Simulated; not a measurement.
# BLYP/6-31G(d) (spherical functions) run of C6H4F2 (1,3-difluorobenzene)

Aim: the electronic atomisation energy of C6H4F2 (1,3-difluorobenzene) at BLYP/6-31G* (spherical functions), from 4 runs. 

The results are computed with an electronic-structure code.

33 further runs of the same task are left out: 33 set aside as unsound or not needed. Runs told in other sessions of the task aren't counted.

### 1 The structure to begin with

C6H4F2 has 12 atoms, charge 0, and is taken as a singlet. As SMILES, `Fc1cccc(F)c1`. The coordinates come from a PBE0-D4/def2-TZVP relaxation.

Bond lengths: F1–C2 1.336 Å, C2–C3 1.382 Å, C3–C4 1.387 Å, C4–C5 1.387 Å, C5–C6 1.382 Å, C6–F7 1.336 Å, C2–C8 1.381 Å, C6–C8 1.381 Å, C3–H9 1.082 Å, C4–H10 1.083 Å, C5–H11 1.082 Å, C8–H12 1.082 Å. Some angles: F1–C2–C3 119.1°, F1–C2–C8 118.3°, C3–C2–C8 122.6°, C2–C3–C4 118.2°, C3–C4–C5 121.1°, C4–C5–C6 118.2°, C5–C6–F7 119.1°, C5–C6–C8 122.6°, F7–C6–C8 118.3°, C2–C8–C6 117.2°.

### 2 A single-point energy at BLYP/6-31G(d) (spherical functions)

File input.yaml:

```yaml
crystal:
  periodic: [false, false, false]
  atoms:
    - symbol: F
      position_ang: [0.619220, -1.614780, 2.055810]
    - symbol: C
      position_ang: [0.322940, -0.807060, 1.033310]
    - symbol: C
      position_ang: [1.302290, 0.029170, 0.533120]
    - symbol: C
      position_ang: [0.976280, 0.860160, -0.528010]
    - symbol: C
      position_ang: [-0.297180, 0.856390, -1.076710]
    - symbol: C
      position_ang: [-1.238430, 0.000440, -0.538180]
    - symbol: F
      position_ang: [-2.470910, -0.016650, -1.054340]
    - symbol: C
      position_ang: [-0.958450, -0.844460, 0.518360]
    - symbol: H
      position_ang: [2.291500, 0.021050, 0.971580]
    - symbol: H
      position_ang: [1.729470, 1.523770, -0.935360]
    - symbol: H
      position_ang: [-0.566230, 1.499010, -1.904650]
    - symbol: H
      position_ang: [-1.710490, -1.507050, 0.925080]
basis:
  gaussian: {orbitals: 6-31G_st_-spherical.json}
hamiltonian: {xc: {name: BLYP}}
output: {orbitals: {seedname: orbitals}}
accuracy: high
```

The basis set 6-31G* is read from a file made from the Basis Set Exchange's data (not shown).

The run is started by

```console
$ dft run input.yaml --threads 1 --pin off --max-ram 3480MiB --events-out events.jsonl --progress --plain --runs-dir runs
```

Standard output:

```text
Warning: RAYON_NUM_THREADS=1 ignored (pool sized by the plan → 1); use --threads N
Functional definition: BLYP
  name "BLYP"
  parameter beta = 0.0042
  parameter a = 0.04918
  parameter b = 0.132
  parameter c = 0.2533
  parameter d = 0.349
  exchange = b88_x(beta = beta)
  correlation = lyp_c(a = a, b = b, c = c, d = d)
2915 factors; integrals over basis functions are off by at most 1.2e-8 eV
mean field evaluation 1: about -11707.6341 eV, gradient 6.1e1 eV
mean field evaluation 2: about -11698.8460 eV, gradient 8.3e1 eV
mean field evaluation 4: about -11716.8104 eV, gradient 6.0e0 eV
mean field evaluation 8: about -11716.8825 eV, gradient 2.9e-1 eV
mean field evaluation 16: about -11716.8827 eV, gradient 2.5e-5 eV
mean field -11716.88266064 eV, -430.5874957904 hartree, gradient 2.6e-8 eV, S^2 0.000000; 0 other end points of the search recorded, 0 dependent functions left out
reference -11716.88270902 eV, -430.5874975683 hartree; 29, 29 occupied and 91, 91 virtual orbitals, 2915 factors
Total energy: -11716.88270902 eV, -430.5874975683 hartree
```

It took 13 s on 1 thread of Arm Neoverse V2, shared host; peak memory 0.41 GiB.

### 3 The C atom, same level

File input.yaml:

```yaml
basis:
  gaussian: {orbitals: 6-31G_st_-spherical.json}
crystal:
  periodic: [false, false, false]
  atoms:
    - {symbol: C, position_ang: [0.000000, 0.000000, 0.000000]}
hamiltonian: {xc: {name: BLYP}}
magnetization: {spin_polarized: true, initial_magnetization: 2}
accuracy: high
```

The basis set 6-31G* is read from a file made from the Basis Set Exchange's data (not shown).

Run the same way, it converges to -37.82999 Eh (log not shown).

### 4 The F atom, same level

File input.yaml:

```yaml
basis:
  gaussian:
    orbitals: 6-31G_st_-spherical.json
crystal:
  periodic: [false, false, false]
  atoms:
    - {symbol: F, position_ang: [0.000000, 0.000000, 0.000000]}
magnetization:
  spin_polarized: true
  initial_magnetization: 1
hamiltonian:
  xc: {name: BLYP}
accuracy: high
```

The basis set 6-31G* is read from a file made from the Basis Set Exchange's data (not shown).

Run the same way, it converges to -99.70127 Eh (log not shown).

### 5 The H atom, same level

File in.yaml:

```yaml
crystal:
  periodic: [false, false, false]
  atoms:
    - {symbol: H, position_ang: [0.000000, 0.000000, 0.000000]}
basis:
  gaussian: {orbitals: "6-31G*"}
accuracy: high
magnetization: {spin_polarized: true, initial_magnetization: 1}
hamiltonian: {xc: {name: BLYP}}
```

The run is started by

```console
$ dft run in.yaml --threads 1 --pin off --max-ram 3480MiB --events-out events.jsonl --progress --plain --runs-dir runs
```

Standard output:

```text
Warning: RAYON_NUM_THREADS=1 ignored (pool sized by the plan → 1); use --threads N
[... 9 set-up lines as earlier in the session ...]
3 factors; integrals over basis functions are off by at most 5.4e-10 eV
mean field evaluation 1: about -13.4819 eV, gradient 3.0e-1 eV
mean field evaluation 2: about -13.4827 eV, gradient 2.5e-2 eV
mean field evaluation 4: about -13.4818 eV, gradient 4.7e-6 eV
mean field evaluation 8: about -13.4818 eV, gradient 4.2e-8 eV
mean field -13.48175429 eV, -0.4954453319 hartree, gradient 4.2e-8 eV, S^2 0.750000; 0 other end points of the search recorded, 0 dependent functions left out
reference -13.48177882 eV, -0.4954462333 hartree; 1, 0 occupied and 1, 2 virtual orbitals, 3 factors
Total energy: -13.48177882 eV, -0.4954462333 hartree
```

Wall time 0.08 s (1 thread of Arm Neoverse V2, shared host).

### 6 What came out

At BLYP/6-31G* (spherical functions):

| quantity | value |
| --- | --- |
| molecule: total energy | -430.58750 Eh |
| molecule: HOMO energy | -5.61 eV |
| molecule: LUMO energy | -0.80 eV |
| molecule: HOMO–LUMO gap | 4.82 eV |
| C atom: total energy | -37.82999 Eh |
| C atom: ⟨S²⟩ | 2.002 |
| F atom: total energy | -99.70127 Eh |
| F atom: ⟨S²⟩ | 0.751 |
| H atom: total energy | -0.49545 Eh |
| H atom: ⟨S²⟩ | 0.750 |
| electronic atomisation energy | 60.497 eV |

Taking the molecule apart into free atoms costs 60.50 eV (5837 kJ/mol), before zero-point energy and without spin-orbit coupling.
